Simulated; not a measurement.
**C7H5N: energies up the ladder**

One table from this session's results is given with a row withheld; the runs are named, their logs left out.

Computed with an electronic-structure code (the levels named in each step, unless a step's input says otherwise).

**The system as given**

Bond lengths: C1–N2 1.167 Å, N2–C3 1.361 Å, C3–C4 1.392 Å, C4–C5 1.382 Å, C5–C6 1.386 Å, C6–C7 1.385 Å, C3–C8 1.393 Å, C7–C8 1.382 Å, C4–H9 1.080 Å, C5–H10 1.080 Å, C6–H11 1.079 Å, C7–H12 1.080 Å, C8–H13 1.080 Å. Angles (14 of 19 angles, heavy atoms first): C1–N2–C3 179.7°, N2–C3–C4 119.7°, N2–C3–C8 119.7°, C4–C3–C8 120.7°, C3–C4–C5 119.3°, C4–C5–C6 120.3°, C5–C6–C7 120.2°, C6–C7–C8 120.3°, C3–C8–C7 119.3°, C3–C4–H9 119.5°, C5–C4–H9 121.1°, C4–C5–H10 119.6°, C6–C5–H10 120.1°, C5–C6–H11 119.9°.

Coordinates:

```xyz
13

C     3.0535    0.5468   -0.1402
N     1.9057    0.3417   -0.0826
C     0.5671    0.1020   -0.0214
C    -0.3223    1.1708    0.0455
C    -1.6796    0.9189    0.1064
C    -2.1494   -0.3854    0.0907
C    -1.2598   -1.4453    0.0229
C     0.1006   -1.2105   -0.0357
H     0.0588    2.1810    0.0517
H    -2.3735    1.7441    0.1633
H    -3.2110   -0.5758    0.1319
H    -1.6271   -2.4605    0.0127
H     0.8061   -2.0261   -0.0897
```

Set-up of the first run:

input.yaml

```yaml
crystal:
  periodic: [false, false, false]
  atoms:
    - { symbol: C, position_ang: [3.05345, 0.54677, -0.14019] }
    - { symbol: "N", position_ang: [1.90565, 0.34166, -0.08256] }
    - { symbol: C, position_ang: [0.5671, 0.10199, -0.02136] }
    - { symbol: C, position_ang: [-0.32233, 1.17082, 0.04547] }
    - { symbol: C, position_ang: [-1.67956, 0.91886, 0.10637] }
    - { symbol: C, position_ang: [-2.14938, -0.3854, 0.09072] }
    - { symbol: C, position_ang: [-1.25985, -1.44526, 0.02291] }
    - { symbol: C, position_ang: [0.10056, -1.21053, -0.03572] }
    - { symbol: H, position_ang: [0.05883, 2.18104, 0.05165] }
    - { symbol: H, position_ang: [-2.37346, 1.74408, 0.1633] }
    - { symbol: H, position_ang: [-3.21104, -0.57579, 0.1319] }
    - { symbol: H, position_ang: [-1.62711, -2.46051, 0.01266] }
    - { symbol: H, position_ang: [0.80606, -2.02615, -0.08969] }
basis:
  gaussian: { orbitals: def2-SVP }
hamiltonian:
  xc: pbe
  dispersion: d4
relax:
  f_tol: 0.03
  max_steps: 200
```

Run with:

```console
dft run input.yaml --threads 4 --pin off --max-ram 10240MiB --backend cpu --events-out ev --progress --plain --runs-dir out
```

Steps of the session up to this table: A rough first relaxation, PBE-D4/def2-SVP; Relaxation, PBE0-D4/def2-TZVP; Relaxation, PBE0-D4/def2-SVP; Frequencies, PBE0-D4/def2-SVP; Single point, PBE-D4/def2-TZVPP; Single point, r2SCAN-D4/def2-TZVPP; Single point, B3LYP-D4/def2-TZVPP; Single point, wB97M-V/def2-TZVPP; Single point, B2PLYP/def2-TZVPP; Single point, PBE0-D4/def2-TZVPP; Single point, LDA/def2-TZVPP; Single point, PBE0-D4/def2-SVP; Single point, PBE-D4/def2-SVP; The cation of multiplicity 2 at the same geometry, PBE0-D4/def2-TZVPP; The cation of multiplicity 2 at the same geometry, PBE-D4/def2-TZVPP; The cation of multiplicity 2 at the same geometry, r2SCAN-D4/def2-TZVPP; The cation of multiplicity 2 at the same geometry, B3LYP-D4/def2-TZVPP; The cation of multiplicity 2 at the same geometry, wB97M-V/def2-TZVPP; The cation of multiplicity 2 at the same geometry, B2PLYP/def2-TZVPP.

One of the session's tables, all rows but one given; the rest of the session is left out.

It belongs to the step «Vertical ionisation energy». 

| level | vertical ionisation energy (eV) | from B2PLYP/def2-TZVPP (eV) |
| --- | --- | --- |
| PBE0-D4/def2-TZVPP | 9.470 | -0.042 |
| PBE-D4/def2-TZVPP | 9.430 | -0.082 |
| r2SCAN-D4/def2-TZVPP | 9.398 | -0.114 |
| B3LYP-D4/def2-TZVPP | ? | ? |
| wB97M-V/def2-TZVPP | 9.470 | -0.042 |
| B2PLYP/def2-TZVPP | 9.511 | +0.000 |

Q: Estimate the row for B3LYP-D4/def2-TZVPP from the others.

**Answer.** vertical ionisation energy (eV): 9.477; from B2PLYP/def2-TZVPP (eV): -0.035. In the column «vertical ionisation energy (eV)» it lies between wB97M-V/def2-TZVPP (9.470) and B2PLYP/def2-TZVPP (9.511).

Time and hardware: 19 timed runs behind this (inputs of 13 atoms) needed 1.1 s to 1.8 min of wall time each (median 10 s), on 4 threads of Arm Neoverse V2. Of these: PBE-D4/def2-SVP single point, 1.1 s; LDA/def2-TZVPP single point, 1.7 s; PBE0-D4/def2-TZVPP single point, 3.3 s; B2PLYP/def2-TZVPP single point, 8.7 s; PBE0-D4/def2-SVP relaxation, 12 s; PBE0-D4/def2-SVP vibrational analysis, 1.8 min. Each time covers all that its run computed. The hosts were shared, so the times are rough. The program was a development build.
